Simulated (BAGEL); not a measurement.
**singlet [CH6ClSi2]+, step by step**

We compute a single-point energy (singlet [CH6ClSi2]+, HF/cc-pVDZ), then a single-point energy (doublet CH6ClSi2, NEVPT2(3,2)/cc-pVDZ) of CH6ClSi2. 

The calculation is run with BAGEL 1.2.2.

## 1. Starting point

[CH6ClSi2]+: 10 atoms, total charge +1, spin state singlet. SMILES of the parent species: `C[Si]([SiH3])Cl`. The C1–H6 distance was set to 2.515 Å, away from the relaxed value. That shape belongs to the parent species and isn't relaxed for this state. At this shape a bond of the SMILES string is far longer than usual.

Bond lengths: C1–Si2 1.872 Å, Si2–Si3 2.338 Å, Si2–Cl4 2.073 Å, C1–H5 1.093 Å, C1–H7 1.092 Å, Si3–H8 1.485 Å, Si3–H9 1.490 Å, Si3–H10 1.489 Å. Some angles: C1–Si2–Si3 115.2°, C1–Si2–Cl4 108.2°, Si3–Si2–Cl4 108.6°, Si2–C1–H5 110.0°, Si2–C1–H7 110.6°, Si2–Si3–H8 109.0°, Si2–Si3–H9 112.4°, Si2–Si3–H10 108.4°, H5–C1–H7 108.6°, H8–Si3–H9 109.1°.

## 2. The energy at HF/cc-pVDZ (density fitting with svp-jkfit) (run 1)

Input file calc.json:

```json
{ "bagel": [

{
  "title": "molecule",
  "basis": "cc-pvdz.json",
  "df_basis": "svp-jkfit",
  "angstrom": "false",
  "geometry": [
    { "atom": "C", "xyz": [    -0.54790530,     1.85105666,    -3.81401156 ] },
    { "atom": "Si", "xyz": [     0.25371652,    -1.59448098,    -3.78831129 ] },
    { "atom": "Si", "xyz": [     3.36590647,    -2.77839440,    -0.88418018 ] },
    { "atom": "Cl", "xyz": [    -3.01494276,    -3.60741725,    -3.00331905 ] },
    { "atom": "H", "xyz": [     1.14585622,     2.96656199,    -4.20329514 ] },
    { "atom": "H", "xyz": [    -2.31207991,     3.17625167,     0.39627557 ] },
    { "atom": "H", "xyz": [    -1.95386154,     2.25961545,    -5.26777787 ] },
    { "atom": "H", "xyz": [     3.81377157,    -5.54060708,    -1.10149868 ] },
    { "atom": "H", "xyz": [     2.64384212,    -2.16801286,     1.76842838 ] },
    { "atom": "H", "xyz": [     5.73694584,    -1.40248481,    -1.51459281 ] }
  ]
},

{ "title": "hf", "charge": 1 },

{ "title": "print", "file": "orbitals.molden", "orbitals": "true" }

]}
```

The basis set cc-pVDZ is read from a file made from the Basis Set Exchange's data (not shown).

Run with:

```bash
BAGEL_NUM_THREADS=1 BAGEL calc.json > calc.out
```

What it wrote:

```text
* using 1 threads per process

  ===============================================================
  ===============================================================

  *** Geometry ***

  { "atom" : "C", "xyz" : [     -0.547905,      1.851057,     -3.814012 ] },
  { "atom" : "Si", "xyz" : [      0.253717,     -1.594481,     -3.788311 ] },
  { "atom" : "Si", "xyz" : [      3.365906,     -2.778394,     -0.884180 ] },
  { "atom" : "Cl", "xyz" : [     -3.014943,     -3.607417,     -3.003319 ] },
  { "atom" : "H", "xyz" : [      1.145856,      2.966562,     -4.203295 ] },
  { "atom" : "H", "xyz" : [     -2.312080,      3.176252,      0.396276 ] },
  { "atom" : "H", "xyz" : [     -1.953862,      2.259615,     -5.267778 ] },
  { "atom" : "H", "xyz" : [      3.813772,     -5.540607,     -1.101499 ] },
  { "atom" : "H", "xyz" : [      2.643842,     -2.168013,      1.768428 ] },
  { "atom" : "H", "xyz" : [      5.736946,     -1.402485,     -1.514593 ] },

  Number of auxiliary basis functions:      567

  Since a DF basis is specified, we compute 2- and 3-index integrals:
    o Being stored without compression. Storage requirement is 0.044 GB

  Number of basis functions:       98
  Number of electrons      :       57

    * METHOD: MOLECULE                             0.39

  *** RHF ***

  === Nuclear Repulsion ===
   253.7771928885

      * DIIS with orbital gradients will be used.

  === RHF iteration (cc-pvdz.json) ===
      0      -1078.09278116          0.00990996           0.15
      1      -1078.20934108          0.00745918           0.15
      2      -1078.25391582          0.00160601           0.15
      3      -1078.25816873          0.00053605           0.15
      4      -1078.25857244          0.00014220           0.15
      5      -1078.25861179          0.00004809           0.15
      6      -1078.25861961          0.00001763           0.14
      7      -1078.25862070          0.00000692           0.14
      8      -1078.25862090          0.00000216           0.14
      9      -1078.25862092          0.00000093           0.15
     10      -1078.25862092          0.00000046           0.15
     11      -1078.25862092          0.00000019           0.15
     12      -1078.25862092          0.00000007           0.15
     13      -1078.25862092          0.00000003           0.15
     14      -1078.25862092          0.00000001           0.15
     15      -1078.25862092          0.00000001           0.15
    * SCF iteration converged.

    * Permanent dipole moment:
           (   -0.556713,    -1.470896,     0.294508) a.u.

    * METHOD: HF                                   2.62

    * METHOD: PRINT                                0.02

  ===============================================================
```

Wall time 3.3 s (1 thread of Arm Neoverse V1, shared host); peak memory 0.16 GiB.

## 3. Doublet neutral CH6ClSi2: a single-point energy at NEVPT2(3,2)/cc-pVDZ (density fitting with svp-jkfit) (run 2)

Input file calc.json:

```json
{ "bagel" : [

{
  "title" : "molecule",
  "basis" : "cc-pvdz.json",
  "df_basis" : "svp-jkfit",
  "angstrom" : false,
  "geometry" : [
    { "atom" : "C", "xyz" : [    -0.54790530,     1.85105666,    -3.81401156 ] },
    { "atom" : "Si", "xyz" : [     0.25371652,    -1.59448098,    -3.78831129 ] },
    { "atom" : "Si", "xyz" : [     3.36590647,    -2.77839440,    -0.88418018 ] },
    { "atom" : "Cl", "xyz" : [    -3.01494276,    -3.60741725,    -3.00331905 ] },
    { "atom" : "H", "xyz" : [     1.14585622,     2.96656199,    -4.20329514 ] },
    { "atom" : "H", "xyz" : [    -2.31207991,     3.17625167,     0.39627557 ] },
    { "atom" : "H", "xyz" : [    -1.95386154,     2.25961545,    -5.26777787 ] },
    { "atom" : "H", "xyz" : [     3.81377157,    -5.54060708,    -1.10149868 ] },
    { "atom" : "H", "xyz" : [     2.64384212,    -2.16801286,     1.76842838 ] },
    { "atom" : "H", "xyz" : [     5.73694584,    -1.40248481,    -1.51459281 ] }
  ]
},

{
  "title" : "hf",
  "charge" : 1
},

{
  "title" : "casscf",
  "nstate" : 1,
  "nact" : 2,
  "nclosed" : 27,
  "nspin" : 1,
  "active" : [28, 29],
  "maxiter" : 200,
  "natocc" : true
},

{
  "title" : "nevpt2",
  "nstate" : 1,
  "nact" : 2,
  "nclosed" : 27,
  "nspin" : 1,
  "active" : [28, 29],
  "maxiter" : 200,
  "natocc" : true,
  "ncore" : 16
},

{
  "title" : "print",
  "file" : "orbitals.molden",
  "orbitals" : true
}

]}
```

The basis set cc-pVDZ is read from a file made from the Basis Set Exchange's data (not shown).

Run with:

```bash
BAGEL_NUM_THREADS=1 BAGEL calc.json > calc.out
```

What it wrote:

```text
* using 1 threads per process

  ===============================================================
  ===============================================================

  *** Geometry ***

  { "atom" : "C", "xyz" : [     -0.547905,      1.851057,     -3.814012 ] },
  { "atom" : "Si", "xyz" : [      0.253717,     -1.594481,     -3.788311 ] },
  { "atom" : "Si", "xyz" : [      3.365906,     -2.778394,     -0.884180 ] },
  { "atom" : "Cl", "xyz" : [     -3.014943,     -3.607417,     -3.003319 ] },
  { "atom" : "H", "xyz" : [      1.145856,      2.966562,     -4.203295 ] },
  { "atom" : "H", "xyz" : [     -2.312080,      3.176252,      0.396276 ] },
  { "atom" : "H", "xyz" : [     -1.953862,      2.259615,     -5.267778 ] },
  { "atom" : "H", "xyz" : [      3.813772,     -5.540607,     -1.101499 ] },
  { "atom" : "H", "xyz" : [      2.643842,     -2.168013,      1.768428 ] },
  { "atom" : "H", "xyz" : [      5.736946,     -1.402485,     -1.514593 ] },

  Number of auxiliary basis functions:      567

  Since a DF basis is specified, we compute 2- and 3-index integrals:
    o Being stored without compression. Storage requirement is 0.044 GB

  Number of basis functions:       98
  Number of electrons      :       57

    * METHOD: MOLECULE                             0.38

  *** RHF ***

  === Nuclear Repulsion ===
   253.7771928885

      * DIIS with orbital gradients will be used.

  === RHF iteration (cc-pvdz.json) ===
      0      -1078.09278116          0.00990996           0.15
      1      -1078.20934108          0.00745918           0.15
      2      -1078.25391582          0.00160601           0.15
      3      -1078.25816873          0.00053605           0.15
      4      -1078.25857244          0.00014220           0.15
      5      -1078.25861179          0.00004809           0.15
      6      -1078.25861961          0.00001763           0.15
      7      -1078.25862070          0.00000692           0.15
      8      -1078.25862090          0.00000216           0.15
      9      -1078.25862092          0.00000093           0.15
     10      -1078.25862092          0.00000046           0.15
     11      -1078.25862092          0.00000019           0.15
     12      -1078.25862092          0.00000007           0.15
     13      -1078.25862092          0.00000003           0.15
     14      -1078.25862092          0.00000001           0.15
     15      -1078.25862092          0.00000001           0.15
    * SCF iteration converged.

    * Permanent dipole moment:
           (   -0.556713,    -1.470896,     0.294508) a.u.

    * METHOD: HF                                   2.63

  ---------------------------
      CASSCF calculation
  ---------------------------

    ==== Active orbitals : =====
         Orbital 28
         Orbital 29
    ============================

    * nstate   :      1
    * nclosed  :     27
    * nact     :      2
    * nvirt    :     69
  === CASSCF iteration (cc-pvdz.json) ===

    * Using the second-order algorithm

      0  0     -1078.53730735     9.66e-03      0.04

      1  0     -1078.58725491     2.94e-03      0.84

      2  0     -1078.59255203     3.67e-04      0.82

      3  0     -1078.59259988     1.18e-03      0.73

      4  0     -1078.59260916     2.52e-04      0.98

[... 45 lines of this table left out ...]

     28  0     -1078.59261049     1.24e-08      0.48

     29  0     -1078.59261049     8.66e-09      0.47

    * Second-order optimization converged. *

     guess   0:   closed 1.                   open .1

  === FCI iteration ===

      0  0 *   -1078.59261049     1.29e-15      0.00

     * ci vector, state   0, <S^2> = 0.7500
       2a     1.0000000000

    * METHOD: CASSCF                              18.56

    * freezing 16 orbitals

  === DF-NEVPT2 calculation ===

    * 3-index integral transformation done
    * assembly done

      NEVPT2 correlation energy:   -0.4719273889      0.23

          (+0)     -0.4141474141
          (+0)'    -0.0010536286
          (+1)     -0.0014281230
          (+1)'    -0.0000000000
          (+2)      0.0000000000
          (-1)     -0.0492255112
          (-1)'    -0.0000038226
          (-2)     -0.0060688893

      NEVPT2 total energy:       -1079.0645378820

    * METHOD: NEVPT2                               0.48

    * METHOD: PRINT                                0.02

  ===============================================================
```

Run time: 22 s. Hardware: 1 thread of Arm Neoverse V1, shared host; peak memory 0.16 GiB.

## 4. Summary of results

```
                              quantity           value
       run 1, HF/cc-pVDZ: total energy  -1078.25862 Eh
        run 1, HF/cc-pVDZ: HOMO energy       -14.58 eV
        run 1, HF/cc-pVDZ: LUMO energy        -7.30 eV
      run 1, HF/cc-pVDZ: HOMO–LUMO gap         7.29 eV
doublet neutral CH6ClSi2: total energy  -1079.06454 Eh
```
